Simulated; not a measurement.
# PdS2: magnetic order and moments

Aim, for PdS2: relax the cell, then find which magnetic order is lowest.

Method: DFT PBE, scalar-relativistic, plane waves, PAW for the base; runs at other levels say so in their headings and inputs.

1 further run of the same task is left out (for a known fault of the program).

### Step 1. The structure to begin with

The structure is trigonal, space group P-3m1 (No. 164). The conventional cell has a = 3.589 Å, b = 3.589 Å, c = 5.868 Å, α = 90.00°, β = 90.00°, γ = 120.00°. Pd (site symmetry -3m) is surrounded by 6 S at 2.51 Å. Around S (site symmetry 3m) lie 3 Pd at 2.51 Å.

As a file:

```cif
data_structure
_symmetry_space_group_name_H-M 'P-3m1'
_symmetry_Int_Tables_number 164
_cell_length_a 3.5893
_cell_length_b 3.5893
_cell_length_c 5.8685
_cell_angle_alpha 90.000
_cell_angle_beta 90.000
_cell_angle_gamma 120.000
_cell_volume 65.48
loop_
_atom_site_label
_atom_site_type_symbol
_atom_site_symmetry_multiplicity
_atom_site_Wyckoff_symbol
_atom_site_fract_x
_atom_site_fract_y
_atom_site_fract_z
_atom_site_occupancy
Pd1 Pd 1 a 0.00000 0.00000 0.00000 1
S1 S 2 d 0.33333 0.66667 0.24133 1
```

This is a hypothetical structure, made by putting the elements on a prototype's sites.

### Step 2. Quick check of gap, pressure and forces

File input.yaml:

```yaml
crystal:
  lattice:
    - [3.5893, 0.0, 0.0]
    - [-1.79465, 3.1084249818, 0.0]
    - [0.0, 0.0, 5.8684843065]
  atoms:
    - { symbol: Pd, position: [0.0, 0.0, 0.0], spin: 1.0 }
    - { symbol: S, position: [0.3333333333, 0.6666666667, 0.2413301424] }
    - { symbol: S, position: [0.6666666667, 0.3333333333, 0.7586698576] }
basis:
  ecutwfc: 420
kpoints:
  mp_grid: { grid: [6, 6, 4] }
hamiltonian:
  xc: pbe
scf:
  occupations: { method: gaussian, width: 0.1 }
  lower_state_search: "off"
output:
  forces: true
  stress: true
  eigenvalues: true
  populations: true
magnetization:
  spin_polarized: true
```

The run is started by

```bash
dft run input.yaml --threads 1 --pin off --max-ram 2560MiB --backend cpu --events-out ev --progress --plain --runs-dir out
```

Standard output (excerpt; [...] marks lines left out):

```text
Warning: RAYON_NUM_THREADS=1 ignored (pool sized by the plan → 1); use --threads N
[...]
Pseudopotentials: kind: paw
Pseudopotential: Pd, paw, valence charge 18, recommended cutoff 420 eV (normal), Pd.paw
Pseudopotential: S, paw, valence charge 6, recommended cutoff 420 eV (normal), S.paw
Functional definition: PBE
[...]
Crystal: 3 atoms, lattice volume = 65.475 Å³
Basis set: ecut = 420 eV, 1285 PW (Γ), exchange–correlation on 48×48×80 points (8 copies of the dense FFT grid, shifted against one another)
Bands: 20, of which v1, the nominal top of the filled ones, is band 15 counted from 1 (14 counted from 0)
Symmetry: 12 space group operations
Space group: P-3m1 (ITA 164), of the structure as read, at distance tolerance 4.0e-5 Å
Magnetic group: BNS 164.85 (UNI 1315), of the structure as read, at distance tolerance 4.0e-5 Å
k-points: 24 of 144
[...]
WARN: the starting moments were not kept: the SCF closed with an absolute magnetisation of 2.9e-6 μB, where they sum to 1 μB in size (1 site). That is at most 0.1 of that sum. Measured as dr2_m measures the in/out step, that magnetisation stands 1.5e-12 eV from none, at or under the [...]
Entropy (-TS):   -0.000002 eV (-0.001 meV/atom)
Fermi energy:    7.066965 eV
[...]
--- Forces (eV/Å), atoms counted from 1 ---
  atom   1  Pd     0.00000000    -0.00000000     0.00000000
  atom   2  S     -0.00000000     0.00000000    -1.61581724
  atom   3  S      0.00000000    -0.00000000     1.61581724
[...]
--- Stress (GPa, compression-positive) ---
       -8.141374       0.000000       0.000000
        0.000000      -8.141374       0.000000
        0.000000       0.000000     -11.268637
  P = ⅓ Tr σ = -9.1838 GPa (-91.838 kbar)
--- Band table (eV; the first three rows and the last of 48) ---
  k-point 0 ↑: bands = ["-78.1436", "-43.8388", "-43.8050", "-43.8050", "-6.3417", "-4.9398", "1.7566", "2.4234", "2.4234", "4.0671", "4.0671", "5.0483", "6.7001", "6.7001", "6.8240", "8.4746", "8.4746", "12.3951", "12.8719", "15.9964"]
[...]
--- Löwdin populations: 3 sites ---
  site symbol       q [e]    m [muB]
     0     Pd     16.8082     0.0000
     1      S      6.4634    -0.0000
     2      S      6.4634    -0.0000
  spilling = 0.008837 (of n_electrons = 30.000000)
```

Wall time 5.6 s (1 thread of Arm Neoverse V1, shared host); peak memory 0.33 GiB.

By site:

| atom | Löwdin electrons |
| --- | --- |
| Pd1 | 16.81 |
| S2 | 6.46 |
| S3 | 6.46 |

The Löwdin counts miss 0.27 of the 30 electrons, which the atomic orbitals do not span, so they are no charges.

From the probe: pressure -9.2 GPa, largest force 1.62 eV/Å, gap on this mesh 0.51 eV. Stress or forces are large, so a loose relaxation on a coarse mesh comes first.

### Step 3. Coarse relaxation

File input.yaml:

```yaml
crystal:
  lattice:
    - [3.5893, 0.0, 0.0]
    - [-1.79465, 3.1084249818, 0.0]
    - [0.0, 0.0, 5.8684843065]
  atoms:
    - { symbol: Pd, position: [0.0, 0.0, 0.0] }
    - { symbol: S, position: [0.3333333333, 0.6666666667, 0.2413301424] }
    - { symbol: S, position: [0.6666666667, 0.3333333333, 0.7586698576] }
basis:
  ecutwfc: 420
kpoints:
  mp_grid: { grid: [6, 6, 4] }
hamiltonian:
  xc: pbe
scf:
  occupations: { method: gaussian, width: 0.1 }
output:
  forces: true
  stress: true
  eigenvalues: true
relax:
  adjacent_minimum: "off"
  f_tol: 0.05
  max_steps: 80
  cell: { stress_tol: 0.5 }
```

The run is started by

```bash
dft run input.yaml --threads 1 --pin off --max-ram 2560MiB --backend cpu --events-out ev --progress --plain --runs-dir out
```

Standard output:

```text
Warning: RAYON_NUM_THREADS=1 ignored (pool sized by the plan → 1); use --threads N
Engine: dft, aarch64-unknown-linux-gnu
[... 4 set-up lines as earlier in the session ...]
  parameter kappa = 0.804
  parameter beta = 0.06672455060314922
  exchange = pbe_x(kappa = kappa, mu = beta*pi^2/3)
  correlation = pbe_c(beta = beta)
Crystal: 3 atoms, lattice volume = 65.475 Å³
Basis set: ecut = 420 eV, 1285 PW (Γ), exchange–correlation on 48×48×80 points (8 copies of the dense FFT grid, shifted against one another)
Bands: 19, of which v1, the nominal top of the filled ones, is band 15 counted from 1 (14 counted from 0)
[... 2 set-up lines as earlier in the session ...]
k-points: 24 of 144
Non-local potential: Pd, projectors of the file, l = 0: 2, l = 1: 2, l = 2: 2, l = 3: 1
Non-local potential: S, projectors of the file, l = 0: 2, l = 1: 2, l = 2: 2
PAW form: soft (Blöchl's): semilocal exchange-correlation on the pseudo side does not see the compensation charge
PAW one-centre angular grid: Pd, 590 points (default); XC on 64 Gauss nodes
PAW one-centre angular grid: S, 110 points (default); XC on 64 Gauss nodes
Initial density: superposition of atomic densities (neutral atoms: chi_scale 0, normalization atom), corrected by the library's trained network
Initial wavefunctions: pseudopotential atomic-orbital guess
Functional: x = pbe(κ = 0.804, μ = 0.2195149727645171), c = pbe(β = 0.06672455060314922)
SCF iter   1: F=—  HF=-8777.169464 eV  |F-HF|=—  |Δ(HF+E_count)|=         —  Δρ=5.19e-3  dr2=2.41e-2  ethr=1.77e-3  ⟨swp⟩=5.1  Hψ=2206  notcnv=0
preconditioner: auto → Resta (q_TF=auto, 2.396 Å⁻¹)  ε∞=7.4  [insulator: Δε(μ)=0.548 eV  Ē_g=8.533 eV  σ=0.100 eV  W_gap=1.00  n_scr=22 (ndim 8)  ℏωp=21.5 eV  f_vac=0.040  D(μ)=0.00/eV (n_scr^D=0)  ε∞_Penn≈7.4]
SCF iter   2: F=—  HF=-8777.168131 eV  |F-HF|=—  |Δ(HF+E_count)|=   1.33e-3  Δρ=3.02e-3  dr2=6.66e-3  ethr=8.03e-5  ⟨swp⟩=2.0  Hψ=871  notcnv=0
SCF iter   3: F=—  HF=-8777.167187 eV  |F-HF|=—  |Δ(HF+E_count)|=   9.44e-4  Δρ=1.17e-3  dr2=6.19e-4  ethr=2.22e-5  ⟨swp⟩=2.4  Hψ=713  notcnv=0
SCF iter   4: F=—  HF=-8777.167231 eV  |F-HF|=—  |Δ(HF+E_count)|=   4.32e-5  Δρ=2.95e-4  dr2=3.48e-5  ethr=2.06e-6  ⟨swp⟩=2.4  Hψ=630  notcnv=0
SCF iter   5: F=—  HF=-8777.167220 eV  |F-HF|=—  |Δ(HF+E_count)|=   1.05e-5  Δρ=4.32e-5  dr2=2.41e-6  ethr=1.16e-7  ⟨swp⟩=2.0  Hψ=703  notcnv=0
SCF iter   6: F=—  HF=-8777.167222 eV  |F-HF|=—  |Δ(HF+E_count)|=   2.05e-6  Δρ=1.09e-5  dr2=2.00e-7  ethr=8.05e-9  ⟨swp⟩=2.0  Hψ=684  notcnv=0
SCF iter   7: F=-8777.167222 eV  HF=-8777.167222 eV  |F-HF|=3.73e-9  |Δ(HF+E_count)|=   2.46e-7  Δρ=2.32e-6  dr2=6.36e-9  ethr=3.33e-10  ⟨swp⟩=5.5  Hψ=1964  notcnv=0
SCF 1 converged in 7 iterations: F = -8777.167222 eV  dr2 = 6.36e-9
relax step   1: F+E_penalty+E_count = -8777.16722245 eV  Δ(F+E_penalty+E_count) = +0.000e0 eV  max|allowed force component| = 1.616e0 eV/Å  Δτ_max = 0.0000 Å  P = -9.184 GPa  Ω = 65.475 Å³  (7 SCF iters, dr2 threshold 1.00e-7 eV, accepted)
Crystal: 3 atoms, lattice volume = 64.219 Å³
Basis set: ecut = 420 eV, 1237 PW (Γ), exchange–correlation on 48×48×80 points (8 copies of the dense FFT grid, shifted against one another)
Initial density: handed on by an earlier stage of this run
Initial wavefunctions: those handed on with the density
iter 1 solved again at ethr=5.78e-4 eV; its pass at ethr=3.10e-3 eV (dr2=1.73e-1 eV) is discarded
SCF iter   1: F=—  HF=-8777.535765 eV  |F-HF|=—  |Δ(HF+E_count)|=         —  Δρ=1.61e-2  dr2=1.73e-1  ethr=5.78e-4  ⟨swp⟩=1.0  Hψ=2923  notcnv=0
preconditioner: auto → Resta (q_TF=auto, 2.403 Å⁻¹)  ε∞=6.6  [insulator: Δε(μ)=0.924 eV  Ē_g=9.207 eV  σ=0.100 eV  W_gap=1.00  n_scr=22 (ndim 8)  ℏωp=21.7 eV  f_vac=0.122  D(μ)=0.00/eV (n_scr^D=0)  ε∞_Penn≈6.6]
SCF iter   2: F=—  HF=-8777.513427 eV  |F-HF|=—  |Δ(HF+E_count)|=   2.23e-2  Δρ=9.57e-3  dr2=4.60e-2  ethr=5.77e-4  ⟨swp⟩=2.1  Hψ=697  notcnv=0
SCF iter   3: F=—  HF=-8777.506810 eV  |F-HF|=—  |Δ(HF+E_count)|=   6.62e-3  Δρ=4.49e-3  dr2=8.33e-3  ethr=1.53e-4  ⟨swp⟩=2.5  Hψ=800  notcnv=0
SCF iter   4: F=—  HF=-8777.505844 eV  |F-HF|=—  |Δ(HF+E_count)|=   9.65e-4  Δρ=1.19e-3  dr2=8.14e-4  ethr=2.78e-5  ⟨swp⟩=1.9  Hψ=619  notcnv=0
SCF iter   5: F=—  HF=-8777.505917 eV  |F-HF|=—  |Δ(HF+E_count)|=   7.26e-5  Δρ=2.21e-4  dr2=6.25e-5  ethr=2.71e-6  ⟨swp⟩=2.3  Hψ=682  notcnv=0
SCF iter   6: F=—  HF=-8777.505913 eV  |F-HF|=—  |Δ(HF+E_count)|=   4.14e-6  Δρ=3.52e-5  dr2=1.42e-6  ethr=2.08e-7  ⟨swp⟩=2.0  Hψ=667  notcnv=0
SCF iter   7: F=-8777.505915 eV  HF=-8777.505915 eV  |F-HF|=1.32e-7  |Δ(HF+E_count)|=   2.07e-6  Δρ=7.85e-6  dr2=8.35e-8  ethr=1.00e-9  ⟨swp⟩=7.0  Hψ=2222  notcnv=0
SCF 2 converged in 7 iterations: F = -8777.505915 eV  dr2 = 8.35e-8
relax step   2: F+E_penalty+E_count = -8777.50591491 eV  Δ(F+E_penalty+E_count) = -3.387e-1 eV  max|allowed force component| = 2.246e-1 eV/Å  Δτ_max = 0.1964 Å  P = +0.645 GPa  Ω = 64.219 Å³  energy of the carried Pulay correction = +1.578e-4 eV  (7 SCF iters, dr2 threshold 3.00e-7 eV, accepted)
Crystal: 3 atoms, lattice volume = 63.662 Å³
iter 1 solved again at ethr=5.78e-6 eV; its pass at ethr=3.10e-3 eV (dr2=1.73e-3 eV) is discarded
SCF iter   1: F=—  HF=-8777.513751 eV  |F-HF|=—  |Δ(HF+E_count)|=         —  Δρ=2.57e-3  dr2=1.75e-3  ethr=5.78e-6  ⟨swp⟩=1.9  Hψ=2585  notcnv=0
preconditioner: auto → Resta (q_TF=auto, 2.407 Å⁻¹)  ε∞=6.6  [insulator: Δε(μ)=0.827 eV  Ē_g=9.200 eV  σ=0.100 eV  W_gap=1.00  n_scr=22 (ndim 8)  ℏωp=21.8 eV  f_vac=0.102  D(μ)=0.00/eV (n_scr^D=0)  ε∞_Penn≈6.6]
SCF iter   2: F=—  HF=-8777.513499 eV  |F-HF|=—  |Δ(HF+E_count)|=   2.52e-4  Δρ=1.31e-3  dr2=4.87e-4  ethr=5.78e-6  ⟨swp⟩=1.0  Hψ=456  notcnv=0
SCF iter   3: F=—  HF=-8777.513467 eV  |F-HF|=—  |Δ(HF+E_count)|=   3.18e-5  Δρ=5.59e-4  dr2=2.47e-4  ethr=1.62e-6  ⟨swp⟩=2.7  Hψ=759  notcnv=0
SCF iter   4: F=—  HF=-8777.513336 eV  |F-HF|=—  |Δ(HF+E_count)|=   1.31e-4  Δρ=1.31e-4  dr2=1.46e-5  ethr=8.23e-7  ⟨swp⟩=2.8  Hψ=731  notcnv=0
SCF iter   5: F=—  HF=-8777.513338 eV  |F-HF|=—  |Δ(HF+E_count)|=   2.36e-6  Δρ=4.25e-5  dr2=1.82e-6  ethr=4.87e-8  ⟨swp⟩=2.1  Hψ=628  notcnv=0
SCF iter   6: F=-8777.513339 eV  HF=-8777.513339 eV  |F-HF|=1.11e-7  |Δ(HF+E_count)|=   8.65e-7  Δρ=9.61e-6  dr2=1.02e-7  ethr=1.00e-9  ⟨swp⟩=3.2  Hψ=1870  notcnv=0
SCF 3 converged in 6 iterations: F = -8777.513339 eV  dr2 = 1.02e-7
relax step   3: F+E_penalty+E_count = -8777.51333899 eV  Δ(F+E_penalty+E_count) = -7.424e-3 eV  max|allowed force component| = 2.854e-2 eV/Å  Δτ_max = 0.0337 Å  P = -0.157 GPa  Ω = 63.662 Å³  energy of the carried Pulay correction = +2.287e-4 eV  (6 SCF iters, dr2 threshold 3.00e-7 eV, accepted)
Initial wavefunctions: pseudopotential atomic-orbital guess (no wavefunctions were taken with the density)
iter 1 solved again at ethr=2.51e-7 eV; its pass at ethr=3.10e-3 eV (dr2=7.53e-5 eV) is discarded
SCF iter   1: F=—  HF=-8777.513156 eV  |F-HF|=—  |Δ(HF+E_count)|=         —  Δρ=4.24e-5  dr2=2.57e-7  ethr=2.51e-7  ⟨swp⟩=3.0  Hψ=3526  notcnv=0
preconditioner: auto → Resta (q_TF=auto, 2.407 Å⁻¹)  ε∞=6.6  [insulator: Δε(μ)=0.829 eV  Ē_g=9.201 eV  σ=0.100 eV  W_gap=1.00  n_scr=22 (ndim 8)  ℏωp=21.8 eV  f_vac=0.104  D(μ)=0.00/eV (n_scr^D=0)  ε∞_Penn≈6.6]
SCF iter   2: F=—  HF=-8777.513062 eV  |F-HF|=—  |Δ(HF+E_count)|=   9.47e-5  Δρ=2.26e-5  dr2=1.16e-7  ethr=8.58e-10  ⟨swp⟩=2.0  Hψ=780  notcnv=0
SCF iter   3: F=—  HF=-8777.513062 eV  |F-HF|=—  |Δ(HF+E_count)|=   1.27e-7  Δρ=1.33e-5  dr2=1.72e-7  ethr=3.87e-10  ⟨swp⟩=2.0  Hψ=668  notcnv=0
SCF iter   4: F=—  HF=-8777.513062 eV  |F-HF|=—  |Δ(HF+E_count)|=   1.61e-8  Δρ=2.54e-6  dr2=1.08e-8  ethr=3.87e-10  ⟨swp⟩=2.7  Hψ=748  notcnv=0
SCF iter   5: F=-8777.513062 eV  HF=-8777.513062 eV  |F-HF|=1.35e-10  |Δ(HF+E_count)|=   1.39e-8  Δρ=1.27e-6  dr2=1.18e-9  ethr=1.00e-11  ⟨swp⟩=3.3  Hψ=1914  notcnv=0
SCF 4 converged in 5 iterations: F = -8777.513062 eV  dr2 = 1.18e-9
relax step   4: F+E_penalty+E_count = -8777.51306177 eV  Δ(F+E_penalty+E_count) = +2.772e-4 eV  max|allowed force component| = 2.844e-2 eV/Å  Δτ_max = 0.0000 Å  P = -0.150 GPa  Ω = 63.662 Å³  stress off target by 2.61e-1 GPa  SCF on the basis re-selected at this cell (its energy is not comparable with the rows above)  (5 SCF iters)
basis re-selected at this cell: Δ(F+E_penalty+E_count) = +2.772e-4 eV, ΔP = +0.007 GPa vs the last step (what re-selecting the basis moved, of the pressure what is left beyond the Pulay correction that the steps carried, after the strain that the cell walked since its last selection, with what the two solves' SCF thresholds leave and, on support functions, any second-order correction that the steps lacked; it is no measure of the basis error at this ecutwfc). This SCF's stress stands 2.61e-1 GPa from its target on what of the cell is left free (relax.cell.stress_tol is 5.00e-1 GPa) and its largest allowed force component is 2.84e-2 eV/Å (relax.f_tol is 5.00e-2 eV/Å): within both
SCF converged after 5 iterations
Free energy (F): -8777.513062 eV
Harris-Foulkes:  -8777.513062 eV  (|F-HF|=1.35e-10)
Internal energy: -8777.513062 eV  (E = F + TS)
E sigma→0 (E₀):  -8777.513062 eV
Fermi energy:    7.741028 eV
--- Per-component energies (eV) ---
  E_band       = -365.187610
  E_kinetic    = 722.023841
  E_local      = -4012.027136  (includes V_loc(G=0)·N_el)
  E_nonlocal   = 272.280246
  E_hartree    = 1686.778822
  E_xc         = -361.526027
  E_vxc        = -384.707972  (∫ρ·V_xc dr)
  E_paw        = -4948.812969  (= ΣΔE_a)
  E_vpaw       = -336.315477  (= ΣTr[D̂ρ^β])
  E_aug_tail   = 0.000217  (compensation charges beyond the density's cutoff)
  E_ewald      = -2136.230055
  E_smearing   = -0.000000  (= −TS)
  E_closure    = 0.000000  (closes the sum)
  Σ components = -8777.513062   (vs F -8777.513062, Δ=0.00e0)
--- Forces (eV/Å), atoms counted from 1 ---
  atom   1  Pd    -0.00000000     0.00000000     0.00000000
  atom   2  S     -0.00000000    -0.00000000    -0.02844483
  atom   3  S     -0.00000000     0.00000000     0.02844483
  max |Σ_I F_I| component: 1.62e-17 eV/Å
--- Stress (GPa, compression-positive) ---
       -0.260926      -0.000000       0.000000
       -0.000000      -0.260926      -0.000000
        0.000000      -0.000000       0.072413
  P = ⅓ Tr σ = -0.1498 GPa (-1.498 kbar)
--- Band table (eV; the first three rows and the last of 24) ---
  k-point 0: bands = ["-78.0557", "-43.7715", "-43.7715", "-43.6760", "-6.5660", "-4.5652", "1.8380", "1.8460", "1.8460", "4.0284", "4.0284", "5.7764", "6.9240", "6.9240", "7.2398", "9.4007", "9.4007", "13.1654", "13.3430"]
  k-point 1: bands = ["-78.0557", "-43.7715", "-43.7715", "-43.6760", "-6.5091", "-4.6859", "1.8485", "1.8485", "2.0990", "4.0269", "4.0269", "5.7691", "6.8159", "6.8917", "6.8917", "9.4618", "9.4618", "13.2284", "14.0338"]
  k-point 2: bands = ["-78.0557", "-43.7715", "-43.7715", "-43.6760", "-6.4455", "-4.8105", "1.8510", "1.8510", "2.3917", "4.0253", "4.0253", "5.7500", "6.3977", "6.8605", "6.8605", "9.5227", "9.5227", "13.3929", "14.8757"]
  k-point 23: bands = ["-78.0548", "-43.7835", "-43.7835", "-43.6735", "-4.8795", "-4.8795", "2.1393", "2.1393", "2.7286", "3.5718", "3.5718", "4.3682", "4.7537", "5.7581", "5.7581", "8.8431", "8.8431", "15.4110", "15.4110"]
--- Relaxed structure (3 steps of the walk, 3 accepted, 1 SCFs on fresh bases) ---
  F+E_penalty+E_count = -8777.51306177 eV   max|allowed force component| = 2.844e-2 eV/Å   (the final SCF, on the basis selected at the relaxed cell)
  cell:  # Å, volume = 63.6624 Å³
    - [3.5670224934796617, 9.147244201397012e-34, 5.831368178390594e-33]
    - [-1.7835112467398309, 3.089132095223899, -2.8859401757867603e-32]
    - [-5.234491590359695e-33, -4.150204046642329e-32, 5.777508857057886]
  atoms:
    - { symbol: Pd, position: [7.32733194946763e-35, 3.3732898968114984e-34, 3.9413322313461366e-19] }
    - { symbol: S, position: [0.33333333333333337, 0.6666666666666667, 0.213600751976057] }
    - { symbol: S, position: [0.6666666666666666, 0.33333333333333337, 0.7863992480239431] }
```

It took 7.4 s on 1 thread of Arm Neoverse V1, shared host; peak memory 0.32 GiB.

Step by step:

| step | E - E(step 1) (eV/cell) | largest force component (eV/Å) | pressure (GPa) | volume (Å³) |
| --- | --- | --- | --- | --- |
| 1 | 0.0000 | 1.6158 | -9.18 | 65.48 |
| 2 | -0.3387 | 0.2246 | 0.64 | 64.22 |
| 3 | -0.3461 | 0.0285 | -0.16 | 63.66 |
| 4 | -0.3458 | 0.0284 | -0.15 | 63.66 |

Step 1 is the start. Step 4 repeats the geometry before it on a plane-wave basis chosen anew for that cell, so its energy need not be comparable with the rows above.

|  | before | after | change |
| --- | --- | --- | --- |
| a (Å) | 3.589 | 3.567 | -0.6 % |
| b (Å) | 3.589 | 3.567 | -0.6 % |
| c (Å) | 5.868 | 5.778 | -1.6 % |
| volume (Å³/atom) | 21.83 | 21.22 | -2.8 % |
| shortest distance (Å) | 2.510 | 2.401 | -4.3 % |
| space group (0.01 Å) | P-3m1 | P-3m1 | same |

The run keeps the 12 symmetry operations of the start, so it could not have lowered the symmetry.

(Continued in part 2 of 4.)
